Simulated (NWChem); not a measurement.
# One shape, several levels: C2H7ClOSi (SMILES OCC[SiH2]Cl)

We compute a comparison of 4 runs (HF/STO-3G, HF/3-21G, B3LYP/6-31G*) of C2H7ClOSi. 

Program for the calculation: NWChem 7.3.0.

**1. Starting point**

The species is C2H7ClOSi (12 atoms), meant as a singlet with charge 0. As SMILES, `OCC[SiH2]Cl`. The shape is that of a PBE0-D4/def2-TZVP optimisation. This is one conformer, not always the lowest.

Bond lengths: O1–C2 1.412 Å, C2–C3 1.520 Å, C3–Si4 1.866 Å, Si4–Cl5 2.063 Å, O1–H6 0.961 Å, C2–H7 1.098 Å, C2–H8 1.093 Å, C3–H9 1.097 Å, C3–H10 1.097 Å, Si4–H11 1.484 Å, Si4–H12 1.482 Å. Some angles: O1–C2–C3 113.0°, C2–C3–Si4 114.7°, C3–Si4–Cl5 109.7°, O1–C2–H7 110.9°, O1–C2–H8 105.4°, C3–C2–H7 110.0°, C3–C2–H8 110.1°, C2–O1–H6 108.3°, C2–C3–H9 109.5°, C2–C3–H10 110.4°.

**2. Energy and gradient at HF/STO-3G (run 1)**

The input, run.py:

```python
from ase import Atoms
from ase.calculators.nwchem import NWChem

atoms = Atoms(['O', 'C', 'C', 'Si', 'Cl', 'H', 'H', 'H', 'H', 'H', 'H', 'H'], positions=[
    [-1.555600, -1.107200, 1.489400],
    [-1.052600, -0.483900, 0.326900],
    [0.426200, -0.146700, 0.426800],
    [1.170800, 0.566400, -1.128200],
    [0.247900, 2.354200, -1.584200],
    [-1.490300, -0.484700, 2.218200],
    [-1.628500, 0.418800, 0.085200],
    [-1.221700, -1.199000, -0.482300],
    [0.992300, -1.052100, 0.677500],
    [0.600400, 0.571100, 1.237800],
    [0.972600, -0.336800, -2.288400],
    [2.615300, 0.844700, -0.944700],
])

calc = NWChem(
    label='c2h7closi',
    theory='scf',
    memory='2200 mb',
    basis='STO-3G',
    basispar='spherical bse',
    scf={'nopen': '0', 'rhf': None, 'thresh': '1e-08', 'maxiter': '80'},
)
atoms.calc = calc

forces = atoms.get_forces()
e = atoms.get_potential_energy()
print(f"E = {e:.6f} eV")
print("forces (eV/A):")
for s, f in zip(atoms.symbols, forces):
    print(f"{s:2s} {f[0]:10.5f} {f[1]:10.5f} {f[2]:10.5f}")
print("dipole (e A):", atoms.get_dipole_moment().round(4))
```

Run with:

```console
$ export ASE_NWCHEM_COMMAND="nwchem PREFIX.nwi > PREFIX.nwo"
$ python run.py
```

Log:

```text
E = -24299.016483 eV
forces (eV/A):
O    -0.75477   -2.31718   -0.54950
C    -0.76655    0.40665   -0.38762
C     1.65101    0.37739    0.34108
Si    1.66890   -1.43540   -1.00551
Cl   -0.32581    0.63059   -0.13740
H     0.34360    1.59234    1.13607
H     0.04062    0.05132   -0.07451
H     0.02581   -0.01260   -0.08294
H    -0.31594    0.38880   -0.05204
H    -0.20924   -0.42125   -0.25474
H     0.19772    1.00057    1.24950
H    -1.55531   -0.26128   -0.18239
dipole (e A): [ 0.3769 -0.258   0.1864]
```

The calculator wrote c2h7closi.nwi:

```
title "c2h7closi"

permanent_dir c2h7closi

scratch_dir c2h7closi

start c2h7closi

geometry units angstrom nocenter noautosym noautoz
  O  -1.5556000000000001e+00 -1.1072000000000000e+00 1.4894000000000001e+00
  C  -1.0526000000000000e+00 -4.8390000000000000e-01 3.2690000000000002e-01
  C  4.2620000000000002e-01 -1.4670000000000000e-01 4.2680000000000001e-01
  Si 1.1708000000000001e+00 5.6640000000000001e-01 -1.1282000000000001e+00
  Cl 2.4790000000000001e-01 2.3542000000000001e+00 -1.5842000000000001e+00
  H  -1.4903000000000000e+00 -4.8470000000000002e-01 2.2181999999999999e+00
  H  -1.6285000000000001e+00 4.1880000000000001e-01 8.5199999999999998e-02
  H  -1.2217000000000000e+00 -1.1990000000000001e+00 -4.8230000000000001e-01
  H  9.9229999999999996e-01 -1.0521000000000000e+00 6.7749999999999999e-01
  H  6.0040000000000004e-01 5.7110000000000005e-01 1.2378000000000000e+00
  H  9.7260000000000002e-01 -3.3679999999999999e-01 -2.2884000000000002e+00
  H  2.6153000000000000e+00 8.4470000000000001e-01 -9.4469999999999998e-01
end

memory 2200 mb

basis spherical bse noprint
   * library STO-3G
end

scf
  nopen 0
  rhf
  thresh 1e-08
  maxiter 80
end

task scf gradient
```

c2h7closi.nwo:

```text
Northwest Computational Chemistry Package (NWChem) 7.3.0
             --------------------------------------------------------

           Job information
           ---------------

    nwchem branch   = 7.3.0
    use scalapack   = T
    input           = c2h7closi.nwi
    prefix          = c2h7closi.
    data base       = c2h7closi/c2h7closi.db
    status          = startup
    nproc           =        1

           Memory information
           ------------------

    heap     =     72089596 doubles =      550.0 Mbytes
    stack    =     72089601 doubles =      550.0 Mbytes
    global   =    144179200 doubles =     1100.0 Mbytes (distinct from heap & stack)
    total    =    288358397 doubles =     2200.0 Mbytes
    verify   = yes
    hardfail = no

           Directory information
           ---------------------

  0 permanent = c2h7closi
  0 scratch   = c2h7closi

                                NWChem Input Module
                                -------------------

[... 125 lines left out ...]
 Total energy =    -891.890893
[... 1 line left out ...]
 2-e energy   =     628.337846
[... 8 lines left out ...]
 Convergence threshold     :          1.000E-08
[... 12 lines left out ...]
       Final RHF  results
[... 3 lines left out ...]
      One-electron energy =  -1802.024057956115
[... 1 line left out ...]
 Nuclear repulsion energy =    283.881322960794
[... 47 lines left out ...]
                       ROHF Final Molecular Orbital Analysis
[... 241 lines left out ...]
     1   1 0 0      0.712176      0.000000      9.906700
[... 8 lines of this table left out ...]
     2   0 0 2    -31.774324      0.000000    332.986458

                              NWChem Gradients Module
                              -----------------------

                                     c2h7closi

  wavefunction    =   RHF

                         RHF ENERGY GRADIENTS

    atom               coordinates                        gradient
                 x          y          z           x          y          z
   1 O      -2.939658  -2.092305   2.814558    0.014678   0.045062   0.010686
   2 C      -1.989126  -0.914438   0.617751    0.014907  -0.007908   0.007538
   3 C       0.805401  -0.277223   0.806535   -0.032107  -0.007339  -0.006633
[... 8 lines of this table left out ...]
  12 H       4.942200   1.596252  -1.785224    0.030246   0.005081   0.003547

                 ----------------------------------------
                 |  Time  |  1-e(secs)   |  2-e(secs)   |
                 ----------------------------------------
                 |  CPU   |       0.00   |       0.74   |
                 ----------------------------------------
                 |  WALL  |       0.00   |       0.74   |
                 ----------------------------------------

 Task  times  cpu:        3.8s     wall:        3.8s
 Total times  cpu:        3.8s     wall:        3.8s
```

It took 5.1 s on 1 thread of AMD EPYC 9R14 (Zen 4), shared host; peak memory 0.098 GiB.

**3. Energy and gradient at HF/3-21G (run 2)**

The input, run.py:

```python
from ase import Atoms
from ase.calculators.nwchem import NWChem

system = Atoms(['O', 'C', 'C', 'Si', 'Cl', 'H', 'H', 'H', 'H', 'H', 'H', 'H'], positions=[
    [-1.555600, -1.107200, 1.489400],
    [-1.052600, -0.483900, 0.326900],
    [0.426200, -0.146700, 0.426800],
    [1.170800, 0.566400, -1.128200],
    [0.247900, 2.354200, -1.584200],
    [-1.490300, -0.484700, 2.218200],
    [-1.628500, 0.418800, 0.085200],
    [-1.221700, -1.199000, -0.482300],
    [0.992300, -1.052100, 0.677500],
    [0.600400, 0.571100, 1.237800],
    [0.972600, -0.336800, -2.288400],
    [2.615300, 0.844700, -0.944700],
])

calc = NWChem(
    label='input',
    theory='scf',
    memory='2200 mb',
    basis='3-21G',
    basispar='spherical bse',
    scf={'nopen': '0', 'rhf': None, 'thresh': '1e-08', 'maxiter': '80', 'print': 'low'},
)
system.calc = calc

forces = system.get_forces()
e = system.get_potential_energy()
print(f"E = {e:.6f} eV")
print("forces (eV/A):")
for s, f in zip(system.symbols, forces):
    print(f"{s:2s} {f[0]:10.5f} {f[1]:10.5f} {f[2]:10.5f}")
```

Run with:

```console
$ export ASE_NWCHEM_COMMAND="nwchem PREFIX.nwi > PREFIX.nwo"
$ python run.py
```

Log:

```text
E = -24450.525181 eV
forces (eV/A):
O    -0.17072   -0.36109    0.60884
C    -0.54924    0.19201   -1.44918
C     0.48131   -0.11663    0.82496
Si    1.47931   -1.79905   -0.18486
Cl   -1.04047    2.03405   -0.52908
H    -0.10932    0.02329    0.45565
H     0.24492   -0.29979    0.08423
H     0.09822    0.28380    0.29578
H    -0.24549    0.24415    0.00077
H    -0.08783   -0.25480   -0.14619
H    -0.02257    0.05173    0.05327
H    -0.07811    0.00226   -0.01419
```

The calculator wrote input.nwi:

```
title "input"

permanent_dir input

scratch_dir input

start input

geometry units angstrom nocenter noautosym noautoz
  O  -1.5556000000000001e+00 -1.1072000000000000e+00 1.4894000000000001e+00
  C  -1.0526000000000000e+00 -4.8390000000000000e-01 3.2690000000000002e-01
  C  4.2620000000000002e-01 -1.4670000000000000e-01 4.2680000000000001e-01
  Si 1.1708000000000001e+00 5.6640000000000001e-01 -1.1282000000000001e+00
  Cl 2.4790000000000001e-01 2.3542000000000001e+00 -1.5842000000000001e+00
  H  -1.4903000000000000e+00 -4.8470000000000002e-01 2.2181999999999999e+00
  H  -1.6285000000000001e+00 4.1880000000000001e-01 8.5199999999999998e-02
  H  -1.2217000000000000e+00 -1.1990000000000001e+00 -4.8230000000000001e-01
  H  9.9229999999999996e-01 -1.0521000000000000e+00 6.7749999999999999e-01
  H  6.0040000000000004e-01 5.7110000000000005e-01 1.2378000000000000e+00
  H  9.7260000000000002e-01 -3.3679999999999999e-01 -2.2884000000000002e+00
  H  2.6153000000000000e+00 8.4470000000000001e-01 -9.4469999999999998e-01
end

memory 2200 mb

basis spherical bse noprint
   * library 3-21G
end

scf
  nopen 0
  rhf
  thresh 1e-08
  maxiter 80
  print low
end

task scf gradient
```

input.nwo:

```text
Northwest Computational Chemistry Package (NWChem) 7.3.0
             --------------------------------------------------------

           Job information
           ---------------

    nwchem branch   = 7.3.0
    use scalapack   = T
    input           = input.nwi
    prefix          = input.
    data base       = input/input.db
    status          = startup
    nproc           =        1

           Memory information
           ------------------

    heap     =     72089596 doubles =      550.0 Mbytes
    stack    =     72089601 doubles =      550.0 Mbytes
    global   =    144179200 doubles =     1100.0 Mbytes (distinct from heap & stack)
    total    =    288358397 doubles =     2200.0 Mbytes
    verify   = yes
    hardfail = no

           Directory information
           ---------------------

  0 permanent = input
  0 scratch   = input

                                NWChem Input Module
                                -------------------

                                       input
                                       -----

[... 27 lines left out ...]
            Nuclear Dipole moment (a.u.)
[... 60 lines left out ...]
                                       input

  ao basis        = "ao basis"
  functions       =    67
  atoms           =    12
  closed shells   =    29
  open shells     =     0
  charge          =   0.00
  wavefunction    = RHF
  input vectors   = atomic
  output vectors  = input/input.movecs
  use symmetry    = F
  symmetry adapt  = F

 Forming initial guess at       0.0s

 Starting SCF solution at       0.1s

       Final RHF  results
       ------------------

         Total SCF energy =   -898.540234556276
      One-electron energy =  -1805.602487028175
      Two-electron energy =    623.180929511105
 Nuclear repulsion energy =    283.881322960794

        Time for solution =      3.5s

                              NWChem Gradients Module
                              -----------------------

                         RHF ENERGY GRADIENTS

    atom               coordinates                        gradient
                 x          y          z           x          y          z
   1 O      -2.939658  -2.092305   2.814558    0.003320   0.007022  -0.011840
   2 C      -1.989126  -0.914438   0.617751    0.010681  -0.003734   0.028182
   3 C       0.805401  -0.277223   0.806535   -0.009360   0.002268  -0.016043
[... 8 lines of this table left out ...]
  12 H       4.942200   1.596252  -1.785224    0.001519  -0.000044   0.000276

 Task  times  cpu:        4.6s     wall:        4.6s
 Total times  cpu:        4.6s     wall:        4.6s
```

It took 6 s on 1 thread of AMD EPYC 9R14 (Zen 4), shared host; peak memory 0.098 GiB.

Run 3 isn't shown in full; the table further down has it.

**4. Energy and forces at B3LYP/6-31G(d) (Cartesian functions) (run 4)**

The input, struct.nw:

```
echo
start struct
title "C2H7ClOSi"
memory stack 880 mb heap 220 mb global 1100 mb

geometry units angstrom noautosym nocenter noautoz
  O    -1.555600   -1.107200    1.489400
  C    -1.052600   -0.483900    0.326900
  C     0.426200   -0.146700    0.426800
  Si    1.170800    0.566400   -1.128200
  Cl    0.247900    2.354200   -1.584200
  H    -1.490300   -0.484700    2.218200
  H    -1.628500    0.418800    0.085200
  H    -1.221700   -1.199000   -0.482300
  H     0.992300   -1.052100    0.677500
  H     0.600400    0.571100    1.237800
  H     0.972600   -0.336800   -2.288400
  H     2.615300    0.844700   -0.944700
end

basis
  * library 6-31G*
end

dft
  xc b3lyp
  mult 1
  grid fine
  convergence energy 1e-08
  iterations 100
  mulliken
end

task dft gradient
```

Run with:

```console
$ nwchem struct.nw > struct.out
```

Log:

```text
[...]
          Wavefunction type:  closed shell.
          No. of atoms     :    12
          No. of electrons :    58
[...]
          Charge           :     0
          Spin multiplicity:     1
[...]
          AO basis - number of functions:    97
[...]
              XC Information
              --------------
                         B3LYP Method XC Potential
                     Hartree-Fock (Exact) Exchange  0.200
                        Slater Exchange Functional  0.800 local
                    Becke 1988 Exchange Functional  0.720 non-local
              Lee-Yang-Parr Correlation Functional  0.810
                  VWN I RPA Correlation Functional  0.190 local
[...]
 d= 0,ls=0.0,diis     1   -905.2952030331 -1.19D+03  1.28D-02  8.66D-01     2.9
[...]
 d= 0,ls=0.0,diis    10   -905.3758216113 -7.45D-10  1.25D-07  1.34D-10    21.7
         Total DFT energy =     -905.375821611317
      One electron energy =    -1812.134187299075
           Coulomb energy =      694.206378108483
    Exchange-Corr. energy =      -71.329335381519
 Nuclear repulsion energy =      283.881322960794
[...]
      Total Density - Mulliken Population Analysis
     ---------------------------------------------
    Atom       Charge   Shell Charges
 -----------   ------   -------------------------------------------------------
    1 O    8     8.61   1.99  0.90  2.93  0.97  1.79  0.03
    2 C    6     6.03   1.99  0.69  2.05  0.53  0.72  0.05
    3 C    6     6.49   1.99  0.68  2.13  0.63  1.05  0.02
    4 Si  14    13.50   2.00  1.99  5.96  1.05  1.85  0.19  0.27  0.18
    5 Cl  17    17.28   2.00  1.99  5.97  1.45  3.65  0.57  1.68 -0.03
    6 H    1     0.61   0.48  0.13
    7 H    1     0.86   0.54  0.32
    8 H    1     0.84   0.54  0.31
    9 H    1     0.82   0.52  0.30
   10 H    1     0.84   0.52  0.32
[...]
  wavefunction    = closed shell
                         DFT ENERGY GRADIENTS
    atom               coordinates                        gradient
                 x          y          z           x          y          z
   1 O      -2.939658  -2.092305   2.814558    0.003259   0.010561   0.000821
   2 C      -1.989126  -0.914438   0.617751    0.003780  -0.001141   0.002429
   3 C       0.805401  -0.277223   0.806535   -0.004066  -0.000115  -0.001654
   4 Si      2.212491   1.070341  -2.131989   -0.006281   0.004696   0.002973
   5 Cl      0.468463   4.448793  -2.993704    0.003911  -0.008776   0.002590
   6 H      -2.816259  -0.915950   4.191790   -0.000623  -0.006303  -0.006203
   7 H      -3.077419   0.791417   0.161005    0.001235  -0.001751   0.000882
   8 H      -2.308678  -2.265781  -0.911415    0.000629   0.001219   0.000998
   9 H       1.875175  -1.988181   1.280289   -0.000588   0.001534  -0.001193
  10 H       1.134591   1.079223   2.339103   -0.000224  -0.000599  -0.002087
  11 H       1.837947  -0.636460  -4.324449   -0.000392   0.000455   0.000257
[...]
```

Wall time 30 s (1 thread of AMD EPYC 9R14 (Zen 4), shared host); peak memory 0.13 GiB.

**5. Overview of the runs**

```
run                               level  iteration cap  module  energy (Eh)  dipole moment (D)  HOMO energy (eV)  LUMO energy (eV)  wall time
  1                           HF/STO-3G             80     scf  -892.972393               2.37             -9.48              9.56      5.1 s
  2                            HF/3-21G             80     scf  -898.540235                  –                 –                 –        6 s
  3  B3LYP/6-31G* (spherical functions)            100     dft  -905.368014               1.59             -7.36              0.21       29 s
  4  B3LYP/6-31G* (Cartesian functions)            100     dft  -905.375822               1.59             -7.37              0.21       30 s
```

**6. Results**

```
                       quantity          value
            run 4: total energy  -905.37582 Eh
           run 4: dipole moment         1.59 D
             run 4: HOMO energy       -7.37 eV
             run 4: LUMO energy        0.21 eV
           run 4: HOMO–LUMO gap        7.57 eV
run 4: largest force on an atom     0.570 eV/Å
```

In words: Over runs 1, 3, 4 the dipole moment (its size) runs from 1.59 D (B3LYP/6-31G*) to 2.37 D (HF/STO-3G). The two ends differ in method and basis. Over runs 1, 3, 4 the HOMO–LUMO gap runs from 7.57 eV (B3LYP/6-31G*) to 19.04 eV (HF/STO-3G). In run 1 the basis is minimal, so the values are rough. All runs together took 71 s, the longest 30 s.
